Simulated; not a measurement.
# ZnB2S4: one candidate of a structure search

Aim: relax a trial structure of ZnB2S4 and see where it ends.

Computed with an electronic-structure code (DFT PBE, scalar-relativistic, plane waves, PAW, unless a step's input says otherwise).

1 further run of the same task is left out (it didn't finish).

**1. The starting structure**

Symmetry: F-43m, No. 216, cubic system. Conventional cell: a = 7.853 Å, b = 7.853 Å, c = 7.853 Å, α = 90.00°, β = 90.00°, γ = 90.00°. Around Zn (site symmetry -43m) lie 4 S at 2.08 Å. B (site symmetry -43m) has 4 S at 1.32 Å as nearest neighbours. B (site symmetry -43m) is surrounded by 12 S at 3.21 Å and 4 B at 3.40 Å. Around S (site symmetry 3m) lie 1 B at 1.32 Å.

Structure file:

```cif
data_structure
_symmetry_space_group_name_H-M 'F-43m'
_symmetry_Int_Tables_number 216
_cell_length_a 7.8531
_cell_length_b 7.8531
_cell_length_c 7.8531
_cell_angle_alpha 90.000
_cell_angle_beta 90.000
_cell_angle_gamma 90.000
_cell_volume 484.31
loop_
_atom_site_label
_atom_site_type_symbol
_atom_site_symmetry_multiplicity
_atom_site_Wyckoff_symbol
_atom_site_fract_x
_atom_site_fract_y
_atom_site_fract_z
_atom_site_occupancy
Zn1 Zn 4 b 0.50000 0.00000 0.00000 1
B1 B 4 c 0.25000 0.25000 0.25000 1
B2 B 4 a 0.00000 0.00000 0.00000 1
S1 S 16 e 0.15291 0.34709 0.15291 1
```

The cell is invented: random cell by space group and Wyckoff sites (F-43m, No. 216). Lengths come from tabulated atomic sizes and are only a guess.

**2. A first look at the guess**

File input.yaml:

```yaml
crystal:
  lattice:
    - [0.0, 3.92653669, 3.92653669]
    - [3.92653669, 0.0, 3.92653669]
    - [3.92653669, 3.92653669, 0.0]
  atoms:
    - { symbol: Zn, position: [0.5, 0.5, 0.5] }
    - { symbol: B, position: [0.75, 0.75, 0.75] }
    - { symbol: B, position: [0.0, 0.0, 0.0] }
    - { symbol: S, position: [0.65290548, 0.65290548, 0.65290548] }
    - { symbol: S, position: [0.65290548, 0.65290548, 0.04128355] }
    - { symbol: S, position: [0.65290548, 0.04128355, 0.65290548] }
    - { symbol: S, position: [0.04128355, 0.65290548, 0.65290548] }
basis:
  ecutwfc: 420
kpoints:
  mp_grid: { grid: [4, 4, 4] }
hamiltonian:
  xc: pbe
scf:
  occupations: { method: gaussian, width: 0.1 }
  lower_state_search: "off"
output:
  forces: true
  stress: true
  eigenvalues: true
```

Run with:

```sh
dft run input.yaml --threads 1 --pin off --max-ram 2048MiB --backend cpu --events-out ev --progress --plain --runs-dir out
```

Standard output, cut to the lines that bear on the results:

```text
Warning: RAYON_NUM_THREADS=1 ignored (pool sized by the plan → 1); use --threads N
[...]
Pseudopotentials: kind: paw
Pseudopotential: Zn, paw, valence charge 12, recommended cutoff 420 eV (normal), Zn.paw
Pseudopotential: B, paw, valence charge 3, recommended cutoff 420 eV (normal), B.paw
Pseudopotential: S, paw, valence charge 6, recommended cutoff 420 eV (normal), S.paw
Functional definition: PBE
[...]
Crystal: 7 atoms, lattice volume = 121.076 Å³
Basis set: ecut = 420 eV, 2421 PW (Γ), exchange–correlation on 80×80×80 points (8 copies of the dense FFT grid, shifted against one another)
Bands: 28, of which v1, the nominal top of the filled ones, is band 21 counted from 1 (20 counted from 0)
Symmetry: 24 space group operations
[...]
E sigma→0 (E₀):  -7201.332954 eV
Entropy (-TS):   -0.024697 eV (-3.528 meV/atom)
Fermi energy:    6.688120 eV
[...]
--- Forces (eV/Å), atoms counted from 1 ---
  atom   1  Zn     0.00000000     0.00000000    -0.00000000
  atom   2  B     -0.00000000     0.00000000     0.00000000
  atom   3  B      0.00000000    -0.00000000     0.00000000
  atom   4  S    -21.75024289   -21.75024289   -21.75024289
  atom   5  S     21.75024289    21.75024289   -21.75024289
  atom   6  S     21.75024289   -21.75024289    21.75024289
  atom   7  S    -21.75024289    21.75024289    21.75024289
[...]
--- Stress (GPa, compression-positive) ---
      103.703281      -0.000000      -0.000000
       -0.000000     103.703281      -0.000000
        0.000000      -0.000000     103.703281
  P = ⅓ Tr σ = 103.7033 GPa (1037.033 kbar)
--- Band table (eV; the first three rows and the last of 8) ---
[... band rows left out ...]
[...]
```

Wall time 3.4 s (1 thread of Arm Neoverse V2, shared host); peak memory 0.32 GiB.

The probe gives pressure 103.7 GPa, largest force 37.67 eV/Å, gap on this mesh none (metal). A guess like this is first relaxed loosely on the coarse mesh.

**3. Rough relaxation on the coarse mesh**

input.yaml: that of step 2 with these lines changed.

```diff
@@ -26 +26,6 @@
   eigenvalues: true
+relax:
+  adjacent_minimum: "off"
+  f_tol: 0.04
+  max_steps: 70
+  cell: { stress_tol: 0.4 }
```

Run with:

```sh
dft run input.yaml --threads 1 --pin off --max-ram 2048MiB --backend cpu --events-out ev --progress --plain --runs-dir out
```

Standard output:

```text
Warning: RAYON_NUM_THREADS=1 ignored (pool sized by the plan → 1); use --threads N
Engine: dft, aarch64-unknown-linux-gnu
[... 5 set-up lines as earlier in the session ...]
  parameter kappa = 0.804
  parameter beta = 0.06672455060314922
  exchange = pbe_x(kappa = kappa, mu = beta*pi^2/3)
  correlation = pbe_c(beta = beta)
Crystal: 7 atoms, lattice volume = 121.076 Å³
Basis set: ecut = 420 eV, 2421 PW (Γ), exchange–correlation on 80×80×80 points (8 copies of the dense FFT grid, shifted against one another)
Bands: 28, of which v1, the nominal top of the filled ones, is band 21 counted from 1 (20 counted from 0)
[... 1 set-up line as earlier in the session ...]
Space group: F-43m (ITA 216), of the structure as read, at distance tolerance 4.9e-5 Å
k-points: 8 of 64 (time reversal used)
Non-local potential: Zn, projectors of the file, l = 0: 2, l = 1: 2, l = 2: 3, l = 3: 1
Non-local potential: B, projectors of the file, l = 0: 2, l = 1: 2, l = 2: 1
Non-local potential: S, projectors of the file, l = 0: 2, l = 1: 2, l = 2: 2
PAW form: soft (Blöchl's): semilocal exchange-correlation on the pseudo side does not see the compensation charge
PAW one-centre angular grid: Zn, 590 points (default); XC on 64 Gauss nodes
PAW one-centre angular grid: B, 110 points (default); XC on 64 Gauss nodes
PAW one-centre angular grid: S, 110 points (default); XC on 64 Gauss nodes
Initial density: superposition of atomic densities (neutral atoms: chi_scale 0, normalization atom), corrected by the library's trained network
Initial wavefunctions: pseudopotential atomic-orbital guess
Functional: x = pbe(κ = 0.804, μ = 0.2195149727645171), c = pbe(β = 0.06672455060314922)
SCF iter   1: F=—  HF=-7202.096216 eV  |F-HF|=—  |Δ(HF+E_count)|=         —  Δρ=3.72e-2  dr2=2.54e0  ethr=1.77e-3  ⟨swp⟩=7.9  Hψ=1251  notcnv=0
preconditioner: auto → LDOS  [insulator: Δε(μ)=0.135 eV  Ē_g=10.657 eV  σ=0.100 eV  W_gap=0.60  n_scr=26 (ndim 8)  ℏωp=21.9 eV  f_vac=0.098  D(μ)=3.65/eV (n_scr^D=26)  ε∞_Penn≈5.2  β→1.0]
SCF iter   2: F=—  HF=-7201.928758 eV  |F-HF|=—  |Δ(HF+E_count)|=   1.67e-1  Δρ=3.51e-2  dr2=3.61e0  ethr=1.77e-3  ⟨swp⟩=4.0  Hψ=597  notcnv=0  defer=14
SCF iter   3: F=—  HF=-7201.356550 eV  |F-HF|=—  |Δ(HF+E_count)|=   5.72e-1  Δρ=5.89e-3  dr2=5.41e-2  ethr=1.77e-3  ⟨swp⟩=3.1  Hψ=442  notcnv=0  defer=14
SCF iter   4: F=—  HF=-7201.346601 eV  |F-HF|=—  |Δ(HF+E_count)|=   9.95e-3  Δρ=2.66e-3  dr2=5.15e-3  ethr=1.29e-4  ⟨swp⟩=2.2  Hψ=451  notcnv=0  defer=12
SCF iter   5: F=—  HF=-7201.347621 eV  |F-HF|=—  |Δ(HF+E_count)|=   1.02e-3  Δρ=2.55e-3  dr2=5.86e-3  ethr=1.23e-5  ⟨swp⟩=2.0  Hψ=393  notcnv=0  defer=12
SCF iter   6: F=—  HF=-7201.345299 eV  |F-HF|=—  |Δ(HF+E_count)|=   2.32e-3  Δρ=3.03e-4  dr2=2.63e-4  ethr=1.23e-5  ⟨swp⟩=2.5  Hψ=353  notcnv=0  defer=12
SCF iter   7: F=—  HF=-7201.345269 eV  |F-HF|=—  |Δ(HF+E_count)|=   3.05e-5  Δρ=5.77e-5  dr2=4.73e-6  ethr=6.26e-7  ⟨swp⟩=2.2  Hψ=313  notcnv=0  defer=12
SCF iter   8: F=—  HF=-7201.345303 eV  |F-HF|=—  |Δ(HF+E_count)|=   3.40e-5  Δρ=1.02e-5  dr2=2.81e-7  ethr=1.13e-8  ⟨swp⟩=2.1  Hψ=358  notcnv=0  defer=12
SCF iter   9: F=-7201.345303 eV  HF=-7201.345303 eV  |F-HF|=3.32e-8  |Δ(HF+E_count)|=   1.25e-8  Δρ=3.54e-6  dr2=4.03e-8  ethr=2.38e-10  ⟨swp⟩=11.2  Hψ=1112  notcnv=0
SCF 1 converged in 9 iterations: F = -7201.345303 eV  dr2 = 4.03e-8
relax step   1: F+E_penalty+E_count = -7201.34530254 eV  Δ(F+E_penalty+E_count) = +0.000e0 eV  max|allowed force component| = 2.175e1 eV/Å  Δτ_max = 0.0000 Å  P = +103.703 GPa  Ω = 121.076 Å³  (9 SCF iters, dr2 threshold 1.00e-7 eV, accepted)
Crystal: 7 atoms, lattice volume = 139.818 Å³
Basis set: ecut = 420 eV, 2733 PW (Γ), exchange–correlation on 80×80×80 points (8 copies of the dense FFT grid, shifted against one another)
Initial density: handed on by an earlier stage of this run
Initial wavefunctions: those handed on with the density
SCF iter   1: F=—  HF=-7219.882050 eV  |F-HF|=—  |Δ(HF+E_count)|=         —  Δρ=4.46e-2  dr2=4.22e0  ethr=3.10e-3  ⟨swp⟩=7.4  Hψ=1163  notcnv=0
preconditioner: auto → LDOS  [insulator: Δε(μ)=0.134 eV  Ē_g=9.750 eV  σ=0.100 eV  W_gap=0.62  n_scr=26 (ndim 8)  ℏωp=20.4 eV  f_vac=0.139  D(μ)=5.47/eV (n_scr^D=58)  ε∞_Penn≈5.4  β→1.0]
SCF iter   2: F=—  HF=-7218.699240 eV  |F-HF|=—  |Δ(HF+E_count)|=    1.18e0  Δρ=2.09e-2  dr2=7.72e-1  ethr=3.10e-3  ⟨swp⟩=4.9  Hψ=584  notcnv=0  defer=14
SCF iter   3: F=—  HF=-7218.581466 eV  |F-HF|=—  |Δ(HF+E_count)|=   1.18e-1  Δρ=1.08e-2  dr2=1.26e-1  ethr=1.84e-3  ⟨swp⟩=3.0  Hψ=412  notcnv=0  defer=14
SCF iter   4: F=—  HF=-7218.528393 eV  |F-HF|=—  |Δ(HF+E_count)|=   5.31e-2  Δρ=1.97e-3  dr2=6.06e-3  ethr=3.00e-4  ⟨swp⟩=2.2  Hψ=459  notcnv=0  defer=12
SCF iter   5: F=—  HF=-7218.527475 eV  |F-HF|=—  |Δ(HF+E_count)|=   9.18e-4  Δρ=5.43e-4  dr2=2.20e-4  ethr=1.44e-5  ⟨swp⟩=2.1  Hψ=359  notcnv=0  defer=11
SCF iter   6: F=—  HF=-7218.527648 eV  |F-HF|=—  |Δ(HF+E_count)|=   1.72e-4  Δρ=1.93e-4  dr2=5.68e-5  ethr=5.24e-7  ⟨swp⟩=2.1  Hψ=365  notcnv=0  defer=11
SCF iter   7: F=—  HF=-7218.527657 eV  |F-HF|=—  |Δ(HF+E_count)|=   9.25e-6  Δρ=6.39e-5  dr2=4.45e-6  ethr=1.35e-7  ⟨swp⟩=3.0  Hψ=383  notcnv=0  defer=11
SCF iter   8: F=-7218.527658 eV  HF=-7218.527659 eV  |F-HF|=6.23e-7  |Δ(HF+E_count)|=   2.16e-6  Δρ=2.34e-5  dr2=6.19e-7  ethr=1.67e-9  ⟨swp⟩=12.1  Hψ=1316  notcnv=0
SCF 2 converged in 8 iterations: F = -7218.527658 eV  dr2 = 6.19e-7
relax step   2: F+E_penalty+E_count = -7218.52765841 eV  Δ(F+E_penalty+E_count) = -1.718e1 eV  max|allowed force component| = 1.076e1 eV/Å  Δτ_max = 0.0743 Å  P = +53.495 GPa  Ω = 139.818 Å³  energy of the carried Pulay correction = -9.351e-3 eV  (8 SCF iters, dr2 threshold 7.00e-7 eV, accepted)
Crystal: 7 atoms, lattice volume = 160.381 Å³
Basis set: ecut = 420 eV, 3119 PW (Γ), exchange–correlation on 80×80×80 points (8 copies of the dense FFT grid, shifted against one another)
SCF iter   1: F=—  HF=-7228.311519 eV  |F-HF|=—  |Δ(HF+E_count)|=         —  Δρ=3.20e-2  dr2=2.78e0  ethr=3.10e-3  ⟨swp⟩=7.1  Hψ=1124  notcnv=0
preconditioner: auto → LDOS  [insulator: Δε(μ)=0.120 eV  Ē_g=9.052 eV  σ=0.100 eV  W_gap=0.60  n_scr=26 (ndim 8)  ℏωp=19.0 eV  f_vac=0.153  D(μ)=6.84/eV (n_scr^D=58)  ε∞_Penn≈5.4  β→1.0]
SCF iter   2: F=—  HF=-7227.627791 eV  |F-HF|=—  |Δ(HF+E_count)|=   6.84e-1  Δρ=1.74e-2  dr2=6.85e-1  ethr=3.10e-3  ⟨swp⟩=4.0  Hψ=537  notcnv=0  defer=15
SCF iter   3: F=—  HF=-7227.489394 eV  |F-HF|=—  |Δ(HF+E_count)|=   1.38e-1  Δρ=8.54e-3  dr2=9.10e-2  ethr=1.63e-3  ⟨swp⟩=3.0  Hψ=394  notcnv=0  defer=15
SCF iter   4: F=—  HF=-7227.454378 eV  |F-HF|=—  |Δ(HF+E_count)|=   3.50e-2  Δρ=1.39e-3  dr2=3.49e-3  ethr=2.17e-4  ⟨swp⟩=2.6  Hψ=491  notcnv=0  defer=14
SCF iter   5: F=—  HF=-7227.454305 eV  |F-HF|=—  |Δ(HF+E_count)|=   7.24e-5  Δρ=4.39e-4  dr2=2.46e-4  ethr=8.31e-6  ⟨swp⟩=2.0  Hψ=337  notcnv=0  defer=14
SCF iter   6: F=—  HF=-7227.454474 eV  |F-HF|=—  |Δ(HF+E_count)|=   1.69e-4  Δρ=1.75e-4  dr2=7.93e-5  ethr=5.85e-7  ⟨swp⟩=2.6  Hψ=381  notcnv=0  defer=14
SCF iter   7: F=—  HF=-7227.454478 eV  |F-HF|=—  |Δ(HF+E_count)|=   3.65e-6  Δρ=4.63e-5  dr2=2.68e-6  ethr=1.89e-7  ⟨swp⟩=2.0  Hψ=299  notcnv=0  defer=14
SCF iter   8: F=-7227.454482 eV  HF=-7227.454482 eV  |F-HF|=6.55e-8  |Δ(HF+E_count)|=   4.47e-6  Δρ=1.12e-5  dr2=1.54e-7  ethr=1.67e-9  ⟨swp⟩=12.1  Hψ=1291  notcnv=0
SCF 3 converged in 8 iterations: F = -7227.454482 eV  dr2 = 1.54e-7
relax step   3: F+E_penalty+E_count = -7227.45448241 eV  Δ(F+E_penalty+E_count) = -8.927e0 eV  max|allowed force component| = 3.963e0 eV/Å  Δτ_max = 0.0795 Å  P = +24.275 GPa  Ω = 160.381 Å³  energy of the carried Pulay correction = -1.819e-2 eV  (8 SCF iters, dr2 threshold 7.00e-7 eV, accepted)
[... from here on, the SCF cycles and remarks between the steps are left out ...]
relax step   4: F+E_penalty+E_count = -7230.46322138 eV  Δ(F+E_penalty+E_count) = -3.009e0 eV  max|allowed force component| = 1.465e0 eV/Å  Δτ_max = 0.0369 Å  P = +9.579 GPa  Ω = 182.729 Å³  energy of the carried Pulay correction = -2.647e-2 eV  (8 SCF iters, dr2 threshold 7.00e-7 eV, accepted)
relax step   5: F+E_penalty+E_count = -7231.26803437 eV  Δ(F+E_penalty+E_count) = -8.048e-1 eV  max|allowed force component| = 4.126e-1 eV/Å  Δτ_max = 0.0196 Å  P = +2.101 GPa  Ω = 201.843 Å³  energy of the carried Pulay correction = -3.267e-2 eV  (8 SCF iters, dr2 threshold 7.00e-7 eV, accepted)
relax step   6: F+E_penalty+E_count = -7231.32744479 eV  Δ(F+E_penalty+E_count) = -5.941e-2 eV  max|allowed force component| = 8.481e-2 eV/Å  Δτ_max = 0.0095 Å  P = +0.244 GPa  Ω = 207.656 Å³  energy of the carried Pulay correction = -3.442e-2 eV  (7 SCF iters, dr2 threshold 7.00e-7 eV, accepted)
relax step   7: F+E_penalty+E_count = -7231.32889558 eV  Δ(F+E_penalty+E_count) = -1.451e-3 eV  max|allowed force component| = 1.050e-2 eV/Å  Δτ_max = 0.0029 Å  P = -0.001 GPa  Ω = 208.362 Å³  energy of the carried Pulay correction = -3.463e-2 eV  (6 SCF iters, dr2 threshold 4.50e-7 eV, accepted)
relax step   8: F+E_penalty+E_count = -7231.65498797 eV  Δ(F+E_penalty+E_count) = -3.261e-1 eV  max|allowed force component| = 3.154e-2 eV/Å  Δτ_max = 0.0000 Å  P = +1.776 GPa  Ω = 208.362 Å³  stress off target by 1.78e0 GPa  SCF on the basis re-selected at this cell (its energy is not comparable with the rows above)  (9 SCF iters)
relax step   9: F+E_penalty+E_count = -7231.70077324 eV  Δ(F+E_penalty+E_count) = -4.579e-2 eV  max|allowed force component| = 8.542e-3 eV/Å  Δτ_max = 0.0027 Å  P = +0.500 GPa  Ω = 215.152 Å³  energy of the carried Pulay correction = -1.432e-3 eV  (6 SCF iters, dr2 threshold 7.00e-7 eV, accepted)
relax step  10: F+E_penalty+E_count = -7231.70491065 eV  Δ(F+E_penalty+E_count) = -4.137e-3 eV  max|allowed force component| = 9.214e-3 eV/Å  Δτ_max = 0.0033 Å  P = -0.021 GPa  Ω = 218.528 Å³  energy of the carried Pulay correction = -2.246e-3 eV  (5 SCF iters, dr2 threshold 6.26e-7 eV, accepted)
Basis set: ecut = 420 eV, 4279 PW (Γ), exchange–correlation on 96×96×96 points (8 copies of the dense FFT grid, shifted against one another)
iter 1 solved again at ethr=7.06e-7 eV; its pass at ethr=3.10e-3 eV (dr2=2.97e-4 eV) is discarded
SCF iter   1: F=—  HF=-7231.702165 eV  |F-HF|=—  |Δ(HF+E_count)|=         —  Δρ=2.01e-4  dr2=5.38e-6  ethr=7.06e-7  ⟨swp⟩=3.0  Hψ=1762  notcnv=0
preconditioner: auto → LDOS  [metal: Δε(μ)=0.035 eV  Ē_g=7.794 eV  σ=0.100 eV  W_gap=0.19  n_scr=26 (ndim 8)  ℏωp=16.3 eV  f_vac=0.196  D(μ)=9.90/eV (n_scr^D=64)  β→1.0]
SCF iter   2: F=—  HF=-7231.707011 eV  |F-HF|=—  |Δ(HF+E_count)|=   4.85e-3  Δρ=7.48e-5  dr2=1.25e-5  ethr=1.28e-8  ⟨swp⟩=3.2  Hψ=459  notcnv=0
SCF iter   3: F=—  HF=-7231.707009 eV  |F-HF|=—  |Δ(HF+E_count)|=   1.80e-6  Δρ=2.51e-5  dr2=2.18e-6  ethr=1.28e-8  ⟨swp⟩=2.0  Hψ=359  notcnv=0
SCF iter   4: F=—  HF=-7231.706950 eV  |F-HF|=—  |Δ(HF+E_count)|=   5.86e-5  Δρ=9.94e-6  dr2=4.47e-7  ethr=5.20e-9  ⟨swp⟩=2.0  Hψ=311  notcnv=0
SCF iter   5: F=—  HF=-7231.706950 eV  |F-HF|=—  |Δ(HF+E_count)|=   5.21e-8  Δρ=7.72e-6  dr2=1.03e-7  ethr=1.06e-9  ⟨swp⟩=2.9  Hψ=318  notcnv=0
SCF iter   6: F=—  HF=-7231.706950 eV  |F-HF|=—  |Δ(HF+E_count)|=   3.74e-9  Δρ=1.82e-6  dr2=8.73e-9  ethr=2.45e-10  ⟨swp⟩=2.0  Hψ=285  notcnv=0
SCF iter   7: F=-7231.706950 eV  HF=-7231.706950 eV  |F-HF|=1.00e-8  |Δ(HF+E_count)|=   4.76e-9  Δρ=8.49e-7  dr2=1.14e-9  ethr=1.07e-11  ⟨swp⟩=6.0  Hψ=912  notcnv=0
SCF 11 converged in 7 iterations: F = -7231.706950 eV  dr2 = 1.14e-9
relax step  11: F+E_penalty+E_count = -7231.70695042 eV  Δ(F+E_penalty+E_count) = -2.040e-3 eV  max|allowed force component| = 9.281e-3 eV/Å  Δτ_max = 0.0000 Å  P = -0.026 GPa  Ω = 218.528 Å³  stress off target by 2.55e-2 GPa  SCF on the basis re-selected at this cell (its energy is not comparable with the rows above)  (7 SCF iters)
basis re-selected at this cell: Δ(F+E_penalty+E_count) = -2.040e-3 eV, ΔP = -0.005 GPa vs the last step (what re-selecting the basis moved, of the pressure what is left beyond the Pulay correction that the steps carried, after the strain that the cell walked since its last selection, with what the two solves' SCF thresholds leave and, on support functions, any second-order correction that the steps lacked; it is no measure of the basis error at this ecutwfc). The dense FFT grid was sized anew with the basis: this SCF ran on 48×48×48 points, the steps before it on 45×45×45, so part of this shift can come from that change (see relax.cell in the input reference). This SCF's stress stands 2.55e-2 GPa from its target on what of the cell is left free (relax.cell.stress_tol is 4.00e-1 GPa) and its largest allowed force component is 9.28e-3 eV/Å (relax.f_tol is 4.00e-2 eV/Å): within both
SCF converged after 7 iterations
Free energy (F): -7231.706950 eV
Harris-Foulkes:  -7231.706950 eV  (|F-HF|=1.00e-8)
Internal energy: -7231.657443 eV  (E = F + TS)
E sigma→0 (E₀):  -7231.682197 eV
Entropy (-TS):   -0.049507 eV (-7.072 meV/atom)
Fermi energy:    0.628367 eV
--- Per-component energies (eV) ---
  E_band       = -210.829176
  E_kinetic    = 627.520765
  E_local      = -4015.101364  (includes V_loc(G=0)·N_el)
  E_nonlocal   = 759.659558
  E_hartree    = 1650.800151
  E_xc         = -577.291054
  E_vxc        = -460.932925  (∫ρ·V_xc dr)
  E_paw        = -4386.935877  (= ΣΔE_a)
  E_vpaw       = -423.574610  (= ΣTr[D̂ρ^β])
  E_aug_tail   = -0.000368  (compensation charges beyond the density's cutoff)
  E_ewald      = -1290.309255
  E_smearing   = -0.049507  (= −TS)
  E_closure    = -0.000000  (closes the sum)
  Σ components = -7231.706950   (vs F -7231.706950, Δ=0.00e0)
--- Forces (eV/Å), atoms counted from 1 ---
  atom   1  Zn     0.00000000    -0.00000000    -0.00000000
  atom   2  B     -0.00000000     0.00000000     0.00000000
  atom   3  B      0.00000000    -0.00000000    -0.00000000
  atom   4  S     -0.00928147    -0.00928147    -0.00928147
  atom   5  S      0.00928147     0.00928147    -0.00928147
  atom   6  S      0.00928147    -0.00928147     0.00928147
  atom   7  S     -0.00928147     0.00928147     0.00928147
  max |Σ_I F_I| component: 1.16e-16 eV/Å
--- Stress (GPa, compression-positive) ---
       -0.025519       0.000000      -0.000000
        0.000000      -0.025519       0.000000
        0.000000       0.000000      -0.025519
  P = ⅓ Tr σ = -0.0255 GPa (-0.255 kbar)
--- Band table (eV; the first three rows and the last of 8) ---
  k-point 0: bands = ["-13.4794", "-11.2812", "-11.2812", "-11.2812", "-7.4204", "-6.3323", "-6.3323", "-6.3323", "-6.1820", "-6.1820", "-4.9386", "-3.8341", "-3.8341", "-3.8341", "-1.1484", "-1.1484", "-0.0766", "-0.0766", "-0.0766", "0.8667", "0.8667", "0.8667", "1.2736", "1.2736", "1.2736", "2.0210", "4.8405", "4.8405"]
  k-point 1: bands = ["-13.4231", "-11.4458", "-11.2843", "-11.2843", "-7.2331", "-6.3455", "-6.3455", "-6.1801", "-6.1801", "-6.1714", "-4.9832", "-3.8881", "-3.7078", "-3.7078", "-1.1453", "-1.1453", "-0.7903", "-0.2404", "-0.2404", "0.5949", "0.5949", "0.8699", "1.1315", "1.3344", "1.3344", "2.6517", "5.3161", "5.3672"]
  k-point 2: bands = ["-13.3601", "-11.6072", "-11.2875", "-11.2875", "-7.0927", "-6.3579", "-6.3579", "-6.1787", "-6.1787", "-5.9236", "-4.9572", "-4.0948", "-3.5689", "-3.5689", "-1.2628", "-1.0723", "-1.0723", "-0.5750", "-0.5750", "0.4676", "0.4676", "0.8731", "1.0234", "1.3881", "1.3881", "3.0140", "5.9126", "5.9126"]
  k-point 7: bands = ["-13.3137", "-11.7050", "-11.2958", "-11.2948", "-7.0263", "-6.3897", "-6.3817", "-6.1794", "-6.1790", "-5.2521", "-5.0028", "-4.9344", "-3.2890", "-3.2589", "-1.5510", "-1.0046", "-0.9931", "-0.9195", "-0.3341", "0.2490", "0.2970", "0.3785", "1.1319", "1.3178", "1.3204", "3.9181", "5.5700", "6.5700"]
--- Relaxed structure (9 steps of the walk, 9 accepted, 2 SCFs on fresh bases) ---
  F+E_penalty+E_count = -7231.70695042 eV   max|allowed force component| = 9.281e-3 eV/Å   (the final SCF, on the basis selected at the relaxed cell)
  cell:  # Å, volume = 218.5283 Å³
    - [5.065935637642537e-34, 4.780711744629029, 4.780711744629029]
    - [4.780711744629029, 7.902721669324037e-33, 4.780711744629029]
    - [4.780711744629029, 4.780711744629029, 2.3360282955270528e-33]
  atoms:
    - { symbol: Zn, position: [0.5, 0.5, 0.5] }
    - { symbol: B, position: [0.7500000000000001, 0.7500000000000001, 0.7500000000000001] }
    - { symbol: B, position: [8.906833526355514e-18, 1.042944773402623e-17, 1.087913172282018e-17] }
    - { symbol: S, position: [0.636976003454196, 0.636976003454196, 0.636976003454196] }
    - { symbol: S, position: [0.636976003454196, 0.636976003454196, 0.08907198963741203] }
    - { symbol: S, position: [0.636976003454196, 0.08907198963741197, 0.636976003454196] }
    - { symbol: S, position: [0.08907198963741192, 0.636976003454196, 0.636976003454196] }
```

It took 38 s on 1 thread of Arm Neoverse V2, shared host; peak memory 0.41 GiB.

Step by step:

| step | E - E(step 1) (eV/cell) | largest force component (eV/Å) | pressure (GPa) | volume (Å³) |
| --- | --- | --- | --- | --- |
| 1 | 0.0000 | 21.7502 | 103.70 | 121.08 |
| 2 | -17.1824 | 10.7621 | 53.50 | 139.82 |
| 3 | -26.1092 | 3.9631 | 24.28 | 160.38 |
| 4 | -29.1179 | 1.4650 | 9.58 | 182.73 |
| 5 | -29.9227 | 0.4126 | 2.10 | 201.84 |
| 6 | -29.9821 | 0.0848 | 0.24 | 207.66 |
| 7 | -29.9836 | 0.0105 | 0.00 | 208.36 |
| 8 | -30.3097 | 0.0315 | 1.78 | 208.36 |
| 9 | -30.3555 | 0.0085 | 0.50 | 215.15 |
| 10 | -30.3596 | 0.0092 | -0.02 | 218.53 |
| 11 | -30.3616 | 0.0093 | -0.03 | 218.53 |

Step 1 is the start. Steps 8, 11 each repeat the geometry before them on a plane-wave basis chosen anew, so the energy can jump there without any move.

Lengths and angles in the start's conventional setting:

|  | before | after | change |
| --- | --- | --- | --- |
| a (Å) | 7.853 | 9.561 | +21.8 % |
| b (Å) | 7.853 | 9.561 | +21.8 % |
| c (Å) | 7.853 | 9.561 | +21.8 % |
| volume (Å³/atom) | 17.30 | 31.22 | +80.5 % |
| shortest distance (Å) | 1.321 | 1.872 | +41.7 % |
| space group (0.01 Å) | F-43m | F-43m | same |

The run keeps the 24 symmetry operations of the start, so it could not have lowered the symmetry.

(Part 1 of 2 ends here.)
